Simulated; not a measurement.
# AgCl (P6_3/mmc, relaxed from the wurtzite prototype): optics inputs, tried as typed, part 2 of 2

Which of these optics inputs for AgCl (P6_3/mmc, relaxed from the wurtzite prototype) end well? Each is run as it stands.

Plane waves, PAW; the settings change from run to run, as each input shows. Earlier steps stand in the parts before.

**4. Try 3**

The input, input.yaml:

```yaml
crystal:
  lattice:
    - [4.5197423908, 0.0, 0.0]
    - [-2.2598711954, 3.914211729, 0.0]
    - [0.0, 0.0, 5.722498068]
  atoms:
    - { symbol: Ag, position: [0.3333333333, 0.6666666667, -0.0622203148] }
    - { symbol: Ag, position: [0.6666666667, 0.3333333333, 0.4377796852] }
    - { symbol: Cl, position: [0.3333333333, 0.6666666667, 0.4372203148] }
    - { symbol: Cl, position: [0.6666666667, 0.3333333333, 0.9372203148] }
kpoints:
  mp_grid: { grid: [6, 6, 2] }
hamiltonian:
  xc: pbesol
scf:
  occupations: { method: fixed }
output:
  optics:
    e_range: [0, 6]
    de: 0.05
    sigma: 0.03
    scissors: 0.3
    scheme: fermi_dirac
    bands: scf
```

Command:

```sh
dft run input.yaml --threads 4 --pin off --max-ram 3686MiB --backend cpu --events-out ev --progress --plain --runs-dir out
```

Standard output:

```text
Warning: RAYON_NUM_THREADS=4 ignored (pool sized by the plan → 4); use --threads N
Engine: dft, aarch64-unknown-linux-gnu
Pseudopotentials: kind: paw
Pseudopotential: Ag, paw, valence charge 19, recommended cutoff 420 eV (normal), Ag.paw
Pseudopotential: Cl, paw, valence charge 7, recommended cutoff 420 eV (normal), Cl.paw
Functional definition: PBEsol
  exchange = pbesol_x
  correlation = pbesol_c
Crystal: 4 atoms, lattice volume = 101.238 Å³
Basis set: ecut = 420 eV, 1969 PW (Γ)
Bands: 32, of which v1, the nominal top of the filled ones, is band 26 counted from 1 (25 counted from 0)
Symmetry: 12 space group operations
Space group: P63mc (ITA 186), of the structure as read, at distance tolerance 4.7e-5 Å
k-points: 14 of 72
Non-local potential: Ag, projectors of the file, l = 0: 3, l = 1: 2, l = 2: 2, l = 3: 1
Non-local potential: Cl, projectors of the file, l = 0: 2, l = 1: 2, l = 2: 2
PAW form: soft (Blöchl's): semilocal exchange-correlation on the pseudo side does not see the compensation charge
PAW frozen core: Ag, regenerated for the run's functional, and the local potential with it (the file was generated under x = pbe(κ = 0.804, μ = 0.2195149727645171), c = pbe(β = 0.06672455060314922))
PAW frozen core: Cl, regenerated for the run's functional, and the local potential with it (the file was generated under x = pbe(κ = 0.804, μ = 0.2195149727645171), c = pbe(β = 0.06672455060314922))
PAW one-centre angular grid: Ag, 590 points (default); XC on 64 Gauss nodes
PAW one-centre angular grid: Cl, 110 points (default); XC on 64 Gauss nodes
Initial density: superposition of atomic densities (neutral atoms: chi_scale 0, normalization atom), corrected by the library's trained network
Initial wavefunctions: pseudopotential atomic-orbital guess
Functional: x = pbesol(κ = 0.804, μ = 0.12345679012345678), c = pbesol(β = 0.046)
SCF iter   1: F=—  HF=-17167.531349 eV  |F-HF|=—  |Δ(HF+E_count)|=         —  Δρ=6.55e-3  dr2=4.75e-2  ethr=1.77e-3  ⟨swp⟩=4.1  Hψ=1410  notcnv=0  defer=55
preconditioner: auto → Resta (q_TF=auto, 2.442 Å⁻¹)  ε∞=6.1  [insulator: Δε(μ)=1.120 eV  Ē_g=9.850 eV  n_scr=22 (ndim 8)  ℏωp=22.1 eV  f_vac=0.179  ε∞_Penn≈6.1]
SCF iter   2: F=—  HF=-17167.519390 eV  |F-HF|=—  |Δ(HF+E_count)|=   1.20e-2  Δρ=2.21e-3  dr2=6.00e-3  ethr=9.14e-5  ⟨swp⟩=2.1  Hψ=781  notcnv=0  defer=56
SCF iter   3: F=—  HF=-17167.517958 eV  |F-HF|=—  |Δ(HF+E_count)|=   1.43e-3  Δρ=6.95e-4  dr2=4.79e-4  ethr=1.15e-5  ⟨swp⟩=2.0  Hψ=692  notcnv=0  defer=56
SCF iter   4: F=—  HF=-17167.518006 eV  |F-HF|=—  |Δ(HF+E_count)|=   4.72e-5  Δρ=2.32e-4  dr2=6.08e-5  ethr=9.22e-7  ⟨swp⟩=2.5  Hψ=646  notcnv=0  defer=52
SCF iter   5: F=—  HF=-17167.518063 eV  |F-HF|=—  |Δ(HF+E_count)|=   5.78e-5  Δρ=5.75e-5  dr2=6.96e-6  ethr=1.17e-7  ⟨swp⟩=2.0  Hψ=624  notcnv=0  defer=47
SCF iter   6: F=—  HF=-17167.518091 eV  |F-HF|=—  |Δ(HF+E_count)|=   2.71e-5  Δρ=1.67e-5  dr2=5.68e-7  ethr=1.34e-8  ⟨swp⟩=2.0  Hψ=654  notcnv=0  defer=36
SCF iter   7: F=—  HF=-17167.518075 eV  |F-HF|=—  |Δ(HF+E_count)|=   1.55e-5  Δρ=5.10e-6  dr2=2.52e-8  ethr=1.09e-9  ⟨swp⟩=2.0  Hψ=664  notcnv=0  defer=26
SCF iter   8: F=—  HF=-17167.518075 eV  |F-HF|=—  |Δ(HF+E_count)|=   5.73e-8  Δρ=9.01e-7  dr2=9.67e-10  ethr=4.85e-11  ⟨swp⟩=2.0  Hψ=666  notcnv=0  defer=26
SCF iter   9: F=—  HF=-17167.518075 eV  |F-HF|=—  |Δ(HF+E_count)|=   2.44e-9  Δρ=2.17e-7  dr2=5.75e-11  ethr=1.86e-12  ⟨swp⟩=2.0  Hψ=653  notcnv=0  defer=26
SCF iter  10: F=-17167.518075 eV  HF=-17167.518075 eV  |F-HF|=1.09e-11  |Δ(HF+E_count)|=  2.15e-10  Δρ=8.06e-8  dr2=5.38e-12  ethr=1.00e-12  ⟨swp⟩=8.9  Hψ=1694  notcnv=0
SCF 1 converged in 10 iterations: F = -17167.518075 eV  dr2 = 5.38e-12
Optics k sum: 0 of 14 k-points
[...]
SCF converged after 10 iterations
Free energy (F): -17167.518075 eV
Harris-Foulkes:  -17167.518075 eV  (|F-HF|=1.09e-11)
Internal energy: -17167.518075 eV  (E = F + TS)
E sigma→0 (E₀):  -17167.518075 eV
Fermi energy:    5.616029 eV
--- Per-component energies (eV) ---
  E_band       = -834.279536
  E_kinetic    = 1376.120114
  E_local      = -7310.234283  (includes V_loc(G=0)·N_el)
  E_nonlocal   = 230.879264
  E_hartree    = 3200.298771
  E_xc         = -573.830139
  E_vxc        = -704.143851  (∫ρ·V_xc dr)
  E_paw        = -8959.563861  (= ΣΔE_a)
  E_vpaw       = -827.498889  (= ΣTr[D̂ρ^β])
  E_aug_tail   = 0.000761  (compensation charges beyond the density's cutoff)
  E_ewald      = -5131.991045
  E_core_change = 0.802342  (= ΣΔE_core)
  E_smearing   = -0.000000  (= −TS)
  E_closure    = -0.000000  (closes the sum)
  Σ components = -17167.518075   (vs F -17167.518075, Δ=0.00e0)
--- Band table (eV; the first three rows and the last of 14) ---
  k-point 0: bands = ["-83.8072", "-83.8071", "-47.3731", "-47.3731", "-47.3722", "-47.3722", "-47.3502", "-47.3475", "-9.1721", "-8.7849", "1.4373", "1.4373", "1.6632", "1.6632", "1.7436", "3.4031", "3.4031", "3.4653", "3.6497", "3.7992", "3.7992", "3.9979", "5.2895", "5.2895", "5.5887", "5.5887", "6.8353", "8.5226", "12.8928", "12.8928", "13.8639", "13.9001"]
  k-point 1: bands = ["-83.8071", "-83.8071", "-47.3726", "-47.3726", "-47.3726", "-47.3726", "-47.3488", "-47.3488", "-8.9627", "-8.9627", "1.4948", "1.4948", "1.4948", "1.4948", "1.6605", "1.6605", "3.6764", "3.6764", "3.6764", "3.6764", "4.5747", "4.5747", "5.4853", "5.4853", "5.4853", "5.4853", "8.9738", "8.9738", "12.7779", "12.7779", "12.7779", "12.7779"]
  k-point 2: bands = ["-83.8072", "-83.8071", "-47.3732", "-47.3731", "-47.3723", "-47.3721", "-47.3500", "-47.3476", "-9.1280", "-8.7851", "1.4197", "1.5085", "1.6261", "1.7846", "1.7965", "3.0386", "3.3716", "3.4957", "3.8181", "3.8753", "3.9582", "3.9778", "4.8646", "5.0140", "5.0394", "5.3504", "7.5995", "9.0287", "12.2699", "13.4382", "13.5869", "13.6224"]
  k-point 13: bands = ["-83.8071", "-83.8071", "-47.3729", "-47.3729", "-47.3728", "-47.3728", "-47.3488", "-47.3488", "-8.8545", "-8.8545", "1.1299", "1.1299", "1.9244", "1.9244", "1.9993", "1.9993", "3.4436", "3.4436", "3.7881", "3.7881", "3.9572", "3.9572", "4.0293", "4.0293", "5.6160", "5.6160", "11.4174", "11.4174", "11.4531", "11.4531", "12.6280", "12.6280"]
```

It took 17 s on 4 threads of Arm Neoverse V2, shared host; peak memory 0.7 GiB.

From the head of optics.tsv:

```
# eps_inf(xx yy zz) = 3.553601 3.553601 3.629636
# eps_inf_bands = summed_by_request
# eps_inf_summed_bands(xx yy zz) = 3.553601 3.553601 3.629636
# eps2_relative_error = 0.0048
# eps_inf_relative_error = 0.0037
# f_sum_n_eff(xx yy zz) = 9.514661 9.514661 9.012211 of n_electrons = 52.000000
# n_bands = 32
# valid_up_to_ev = 7.011930
# least_direct_gap_ev = 1.246537e0 at k(fractional) = 0.000000 0.000000 0.000000, k_point = 0, channel = 0, bands = 25 26 (counted from 0)
```

The dielectric function from optics.tsv (yy equals xx), one row in 6 (narrow peaks fall between the rows):

```tsv
E (eV)	ε₂ xx	ε₂ zz	ε₁ xx	ε₁ zz
1.30	0.00	0.00	3.90	3.81
1.60	0.45	0.00	4.42	3.93
1.90	0.85	0.04	3.94	4.11
2.20	0.84	0.12	3.72	4.31
2.50	0.79	0.25	3.66	4.54
2.80	0.76	0.42	3.69	4.81
3.10	0.75	0.64	3.80	5.21
3.40	0.78	1.69	4.03	5.81
3.70	1.24	2.37	4.28	5.08
4.00	1.70	2.54	4.15	4.82
4.30	1.74	2.79	3.86	4.79
4.60	1.79	3.31	3.87	4.99
4.90	2.03	5.28	3.96	3.99
5.20	2.44	4.24	3.81	2.54
5.50	2.29	3.80	3.49	2.64
5.80	2.36	3.90	3.64	2.53
```

Tallest peaks of ε₂ (mean of the periodic axes): 3.1 at 4.95 eV, 3.0 at 5.25 eV, 3.3 at 5.95 eV.

**5. How the runs ended**

This closing draws on all 2 parts.

```tsv
try	settings	ended	result	time
1	PBE, 6×6×4, gaussian width 0.15 eV, scissors 1 eV	converged	ε∞ 3.13 (xx, yy), 3.19 (zz); tallest peak of ε₂: 3.4 at 7.20 eV (complete to 7.7 eV)	15 s
2	r2SCAN, 6×6×4, gaussian width 0.03 eV, scissors 0 eV	converged	ε∞ 3.94 (xx, yy), 3.98 (zz); tallest peak of ε₂: 5.6 at 7.75 eV (peaks narrower than the grid or mesh resolves)	45 s
3	PBEsol, 6×6×2, fermi-dirac width 0.03 eV, scissors 0.3 eV	converged	ε∞ 3.55 (xx, yy), 3.63 (zz); tallest peak of ε₂: 3.3 at 5.95 eV (range ends at 6.0 eV) (peaks narrower than the grid or mesh resolves)	17 s
```

In words: 3 converged. Among the runs without a faulty setting ε∞ spans 3.15 (PBE, scissors 1 eV) to 3.96 (r2SCAN, scissors 0 eV); the bands summed and other settings may differ too, as the inputs show. These numbers test the settings; they aren't properties of the solid.
